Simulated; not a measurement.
# CH5O4Ta: the cost of one run

Computed with an electronic-structure code, Gaussian basis. Level: the settings change from run to run.

## (1) The geometry

The geometry comes from an earlier relaxation with PBE0-D4 in a triple-zeta def2 set; it is a stationary point, not always the lowest conformer. Ta takes a core potential in def2 sets; no spin-orbit term is included.

SMILES `C[O][Ta](=[O])([OH])[OH]`, 11 atoms, charge 0, spin multiplicity 1.

Atoms are counted from 1 here; the program's logs count them from 0.

Bond lengths: C1–O2 1.402 Å, C1–H7 1.094 Å, C1–H8 1.093 Å, C1–H9 1.093 Å, O2–Ta3 1.887 Å, Ta3–O4 1.724 Å, Ta3–O5 1.918 Å, Ta3–O6 1.912 Å, O5–H10 0.957 Å, O6–H11 0.957 Å. Angles: O2–C1–H7 111.1°, O2–C1–H8 109.5°, O2–C1–H9 109.6°, H7–C1–H8 109.0°, H7–C1–H9 109.0°, H8–C1–H9 108.6°, C1–O2–Ta3 142.7°, O2–Ta3–O4 108.7°, O2–Ta3–O5 111.3°, O2–Ta3–O6 108.5°, O4–Ta3–O5 107.0°, O4–Ta3–O6 109.7°, O5–Ta3–O6 111.5°, Ta3–O5–H10 130.6°, Ta3–O6–H11 128.9°.

## (2) PBE-QIDH/x2c-TZVPPall

Options: atoms shaken by 0.08 Å.

in.yaml

```yaml
crystal:
  periodic: [false, false, false]
  atoms:
    - {symbol: C, position_ang: [-0.598457, -0.421770, 2.081177]}
    - {symbol: O, position_ang: [-0.319356, 0.298953, 0.721838]}
    - {symbol: Ta, position_ang: [0.327789, 0.071458, -0.942359]}
    - {symbol: O, position_ang: [1.503715, -1.339875, -0.921115]}
    - {symbol: O, position_ang: [1.342347, 1.500848, -1.383523]}
    - {symbol: O, position_ang: [-0.966822, -0.448125, -2.113358]}
    - {symbol: H, position_ang: [0.275702, -1.230775, 2.012263]}
    - {symbol: H, position_ang: [-1.437861, -0.686281, 2.222641]}
    - {symbol: H, position_ang: [-0.109928, 0.468252, 2.662816]}
    - {symbol: H, position_ang: [0.975510, 2.563513, -1.551707]}
    - {symbol: H, position_ang: [-0.920072, -1.135613, -2.845386]}
basis:
  gaussian: {orbitals: x2c-TZVPPall}
hamiltonian: {xc: {name: PBE-QIDH}}
```

On the command line:

```console
$ dft run in.yaml --threads 4 --pin off --events-out ev --progress --plain --max-ram 11315MiB
```

What time and memory should one allow on 4 threads of Arm Neoverse V2, shared host?

About 23 s, with a peak of 1.4 GiB.
